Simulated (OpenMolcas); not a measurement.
# [SiF5]− (SMILES F[Si-](F)(F)(F)F) at UHF/ANO-RCC-VDZ (DKH2, scramble 0.25)

Wanted: a single-point energy of [SiF5]−. 

Program for the calculation: OpenMolcas 26.06.

1 further run of the same task is left out (set aside as unsound or not needed).

## (1) The system as given

The species is [SiF5]− (6 atoms), meant as a singlet with charge -1. SMILES: `F[Si-](F)(F)(F)F`. Geometry: relaxed at PBE0-D4/def2-TZVPD.

Bond lengths: F1–Si2 1.669 Å, Si2–F3 1.628 Å, Si2–F4 1.628 Å, Si2–F5 1.669 Å, Si2–F6 1.627 Å. Angles: F1–Si2–F3 90.0°, F1–Si2–F4 90.0°, F1–Si2–F5 180.0°, F1–Si2–F6 90.0°, F3–Si2–F4 120.0°, F3–Si2–F5 90.0°, F3–Si2–F6 120.0°, F4–Si2–F5 90.0°, F4–Si2–F6 120.0°, F5–Si2–F6 90.0°.

## (2) A single-point energy at UHF/ANO-RCC-VDZ (DKH2, scramble 0.25)

struct.xyz reads:

```xyz
6

F     -0.716900    -1.106000     1.023500
Si     0.000000     0.000000     0.000000
F     -1.466700     0.583500    -0.396400
F      0.651500    -1.218400    -0.860200
F      0.716500     1.105800    -1.024000
F      0.815500     0.635100     1.257000
```

step1.inp reads:

```
&GATEWAY
COORD=struct.xyz
BASIS=ANO-RCC-VDZ
GROUP=NoSym
&SEWARD
&SCF
UHF
CHARGE=-1
SCRAMBLE=0.25
PRORBITALS=1
```

Run with:

```console
export MOLCAS_MEM=1860
pymolcas step1.inp > step1.log
```

The log of the run:

```text
--- Start Module: gateway ---

                                              &GATEWAY

                       available to each process: 1.9 GB of memory, 1 thread

++    Symmetry information:
      ---------------------

                    Character Table for C1

                             E
                    a        1  x, y, xy, Rz, z, xz, Ry, yz, Rx, I
--

++    Basis set information:
      ----------------------

      Basis set label: F.ANO-RCC...3S2P.

      Electronic valence basis set:
      ------------------
      Associated Effective Charge   9.000000 au
      Associated Actual Charge      9.000000 au
      Nuclear Model: Point charge

      Shell  nPrim  nBasis  Cartesian Spherical Contaminant
         s      14       3        X
         p       9       2        X

      Basis set label: SI.ANO-RCC...4S3P.

      Electronic valence basis set:
      ------------------
      Associated Effective Charge  14.000000 au
      Associated Actual Charge     14.000000 au
      Nuclear Model: Point charge

      Shell  nPrim  nBasis  Cartesian Spherical Contaminant
         s      17       4        X
         p      12       3        X

      Basis set label: F.ANO-RCC...3S2P.

      Electronic valence basis set:
      ------------------
      Associated Effective Charge   9.000000 au
      Associated Actual Charge      9.000000 au
      Nuclear Model: Point charge

      Shell  nPrim  nBasis  Cartesian Spherical Contaminant
         s      14       3        X
         p       9       2        X
--

++    Molecular structure info:
      -------------------------

                    ************************************************
                    **** Cartesian Coordinates / bohr, angstrom ****
                    ************************************************

     Center  Label                x              y              z                     x              y              z
        1      F1              -1.354745      -2.090037       1.934135             -0.716900      -1.106000       1.023500
        2      SI2              0.000000       0.000000       0.000000              0.000000       0.000000       0.000000
        3      F3              -2.771661       1.102655      -0.749087             -1.466700       0.583500      -0.396400
        4      F4               1.231157      -2.302442      -1.625542              0.651500      -1.218400      -0.860200
        5      F5               1.353989       2.089659      -1.935080              0.716500       1.105800      -1.024000
        6      F6               1.541072       1.200165       2.375386              0.815500       0.635100       1.257000

                    ***************************************
                    *    InterNuclear Distances / bohr    *
                    ***************************************

               1 F1            2 SI2           3 F3            4 F4            5 F5            6 F6
    1 F1       0.000000
    2 SI2      3.153485        0.000000
    3 F3       4.404613        3.075563        0.000000
    4 F4       4.404918        3.075610        5.327796        0.000000
    5 F5       6.306974        3.153489        4.404741        4.404708        0.000000
    6 F6       4.405211        3.075346        5.326491        5.326512        4.405259        0.000000

                    *******************************************
                    *    InterNuclear Distances / angstrom    *
                    *******************************************

               1 F1            2 SI2           3 F3            4 F4            5 F5            6 F6
    1 F1       0.000000
    2 SI2      1.668752        0.000000
    3 F3       2.330821        1.627518        0.000000
    4 F4       2.330982        1.627543        2.819348        0.000000
    5 F5       3.337507        1.668755        2.330889        2.330871        0.000000
    6 F6       2.331137        1.627403        2.818658        2.818669        2.331163        0.000000
--

            Nuclear Potential Energy            371.60976663 au

--- Stop Module: gateway /rc=_RC_ALL_IS_WELL_ ---

--- Start Module: seward ---

                                              &SEWARD

                       available to each process: 1.9 GB of memory, 1 thread

               SEWARD will generate:
                  Multipole Moment integrals up to order  2
                  Kinetic Energy integrals
                  Nuclear Attraction integrals (point charge)
                  One-Electron Hamiltonian integrals
                  Velocity integrals
                  Relativistic Douglas-Kroll-Hess integrals:
                    - Parametrization         : EXP
                    - DKH order of Hamiltonian: 2
                    - DKH order of Properties : 0
                         - multipole moment operators
                         - electric potential operators
                         - contact operators
                  Orbital angular momentum around ( -0.0000   0.0000  -0.0000 )
                  Velocity quadrupole around ( -0.0000   0.0000  -0.0000 )
                  Atomic mean-field integrals
                  Two-Electron Repulsion integrals

                   Integrals are discarded if absolute value <: 1.00E-14
                   Integral cutoff threshold is set to       <: 1.00E-16

            Nuclear Potential Energy            371.60976663 au

      Basis set specifications :
      Symmetry species         a
      Basis functions           58

--- Stop Module: seward /rc=_RC_ALL_IS_WELL_ ---
--- Module seward spent 6 seconds ---

--- Start Module: scf ---

                                                &SCF

[... 18 lines left out ...]
      Nuclear repulsion energy =  371.60976663
[... 42 lines left out ...]
++ Convergence information
                               UHF SCF        iterations: Energy and convergence statistics
[... 22 lines left out ...]
       Convergence after  13 Iterations
[... 3 lines left out ...]
 *                                             SCF/KS-DFT Program, Final results                                             *
 *                                                       Final Results                                                       *
[... 97 lines left out ...]
[... 57 lines of this table left out ...]
       58 F6     3pz       -0.0932    0.1291   -0.0068   -0.0472    0.0185    0.1466   -0.0120   -0.0360
--

++    Molecular charges:
      ------------------

      Mulliken charges per centre and basis function type
      ---------------------------------------------------

                            F1                      SI2                     F3                      F4                      F5                      F6
                     alpha        beta       alpha        beta       alpha        beta       alpha        beta       alpha        beta       alpha        beta
      1s           1.0000      1.0000      1.0000      1.0000      1.0000      1.0000      1.0000      1.0000      1.0000      1.0000      1.0000      1.0000
      2s           0.9884      0.9884      0.9988      0.9988      0.9902      0.9902      0.9902      0.9902      0.9884      0.9884      0.9902      0.9902
      2px          0.9755      0.9755      0.9999      0.9999      0.8920      0.8920      0.9706      0.9706      0.9756      0.9756      0.9597      0.9597
[... 13 lines of this table left out ...]
      Charge           -0.6781                  2.3205                 -0.6548                 -0.6548                 -0.6781                 -0.6547

      Total electronic charge=   60.000000

      Total            charge=   -1.000000
--

++    Static properties:
      ------------------

      LoProp Charges per center

                   F1       SI2      F3       F4       F5       F6
      Nuclear      9.0000  14.0000   9.0000   9.0000   9.0000   9.0000
      Electronic  -9.6136 -12.0463  -9.5755  -9.5755  -9.6136  -9.5755

      Total       -0.6136   1.9537  -0.5755  -0.5755  -0.6136  -0.5755
--

++    Natural Bond Order analysis
      ---------------------------
      Based on LoProp computed density
      -------------------------------------------------------------------------------------
      Atom A       Atom B       Bond Order
      -------------------------------------------------------------------------------------
      NBO located      1.000 non-bonded electrons on atom F1
      NBO located      1.001 non-bonded electrons on atom F1
      NBO located      1.000 non-bonded electrons on atom SI2
      NBO located      0.999 non-bonded electrons on atom SI2
      NBO located      0.997 non-bonded electrons on atom SI2
      NBO located      0.997 non-bonded electrons on atom SI2
      NBO located      0.997 non-bonded electrons on atom SI2
      NBO located      1.004 non-bonded electrons on atom F3
      NBO located      1.000 non-bonded electrons on atom F3
      NBO located      0.998 non-bonded electrons on atom F3
      NBO located      1.000 non-bonded electrons on atom F4
      NBO located      1.003 non-bonded electrons on atom F4
      NBO located      1.000 non-bonded electrons on atom F5
      NBO located      1.001 non-bonded electrons on atom F5
      NBO located      1.000 non-bonded electrons on atom F6
      NBO located      1.003 non-bonded electrons on atom F6
      The remaining   14.293 electrons are to be considered as diffuse
--

++    Molecular orbitals:
      -------------------

      Title: Natural orbitals

      Molecular orbitals for symmetry species 1: a

          Orbital            1         2         3         4         5         6         7         8         9        10
          Energy          -69.0266  -26.1348  -26.1348  -26.1348  -26.1007  -26.1007   -6.2221   -4.3031   -4.3031   -4.3018
          Occ. No.          2.0000    2.0000    2.0000    2.0000    2.0000    2.0000    2.0000    2.0000    2.0000    2.0000

[... 57 lines of this table left out ...]
       58 F6     3pz       -0.0000    0.0003    0.0004    0.0000   -0.0001   -0.0000    0.0003    0.0004   -0.0000    0.0000

          Orbital           11        12        13        14        15        16        17        18        19        20
          Energy           -1.4707   -1.4124   -1.3946   -1.3506   -1.2303   -0.4891   -0.5480   -0.5775   -0.5993   -0.6119
          Occ. No.          2.0000    2.0000    2.0000    2.0000    2.0000    2.0000    2.0000    2.0000    2.0000    2.0000

[... 57 lines of this table left out ...]
       58 F6     3pz        0.0051    0.0020   -0.0017   -0.0023   -0.0071   -0.0024    0.0172   -0.0102   -0.0108   -0.0025

          Orbital           21        22        23        24        25        26        27        28        29        30
          Energy           -0.5357   -0.4871   -0.5112   -0.5137   -0.5365   -0.4998   -0.5131   -0.5152   -0.5212   -0.4933
          Occ. No.          2.0000    2.0000    2.0000    2.0000    2.0000    2.0000    2.0000    2.0000    2.0000    2.0000

[... 57 lines of this table left out ...]
       58 F6     3pz       -0.0111    0.0058   -0.0208    0.0044   -0.0284   -0.0007   -0.0065   -0.0169    0.0069   -0.0222

          Orbital           31        32        33        34        35        36        37        38        39        40
          Energy            0.5097    0.6854    0.7832    0.8140    0.9652    1.0042    0.9858    0.8752    0.7982    1.0887
          Occ. No.          0.0000    0.0000    0.0000    0.0000    0.0000    0.0000    0.0000    0.0000    0.0000    0.0000

[... 57 lines of this table left out ...]
       58 F6     3pz       -0.0617   -0.0125   -0.0830    0.1305    0.0478   -0.2266   -0.2022    0.1849   -0.1182   -0.1108

          Orbital           41        42        43        44        45        46        47        48        49        50
          Energy            1.1774    1.1442    0.9699    1.6746    1.2044    1.1745    1.5647    1.2742    1.8397    1.9187
          Occ. No.          0.0000    0.0000    0.0000    0.0000    0.0000    0.0000    0.0000    0.0000    0.0000    0.0000

[... 57 lines of this table left out ...]
       58 F6     3pz        0.3605    0.0265    0.1444    0.1947   -0.2643    0.1307    0.1102    0.0183   -0.0885    0.0168

          Orbital           51        52        53        54        55        56        57        58
          Energy            1.4193    1.6007    1.9148    1.3399    1.2668    1.6256    1.0374    1.2092
          Occ. No.          0.0000    0.0000    0.0000    0.0000    0.0000    0.0000    0.0000    0.0000

[... 57 lines of this table left out ...]
       58 F6     3pz        0.3594    0.2403   -0.5736    0.5339    0.1275   -0.2124   -0.7279   -0.6846
--

++    Molecular properties:
      ---------------------

      Charge (e):
                      =   -1.0000
      Dipole Moment (debye):
      Origin of the operator (angstrom)=   -0.0000    0.0000   -0.0000
                   X=  3.5903E-04               Y=  7.9104E-05               Z=  4.3149E-04           Total=  5.6687E-04
      Center of Charge (angstrom)
                     X=   -0.00009020               Y=   -0.00001647               Z=   -0.00010528
      Quadrupole Moment (debye*angstrom):
      Origin of the operator (angstrom)=   -0.0000    0.0000   -0.0000
                  XX= -4.9304E+01              XY= -1.9182E+00              XZ=  1.7812E+00              YY= -5.1022E+01
                  YZ=  2.7452E+00              ZZ= -5.0595E+01
      In traceless form (debye*angstrom)
                  XX=  1.5049E+00              XY= -2.8773E+00              XZ=  2.6717E+00              YY= -1.0728E+00
                  YZ=  4.1178E+00              ZZ= -4.3211E-01
--

--- Stop Module: scf /rc=_RC_ALL_IS_WELL_ ---
--- Module scf spent 3 seconds ---

.##################.
.# Happy landing! #.
.##################.

    Timing: Wall=10.54 User=8.59 System=1.69
```

It took 11 s on 1 thread of AMD EPYC 7R43 (Zen 3), shared host; peak memory 0.4 GiB.

## (3) Summary of results

At UHF/ANO-RCC-VDZ (DKH2, scramble 0.25):

| quantity | value |
| --- | --- |
| total energy | -787.52231 Eh |
| HOMO energy | -11.88 eV |
| LUMO energy | 8.83 eV |
| HOMO–LUMO gap (to an unbound level, set by the basis) | 20.71 eV |
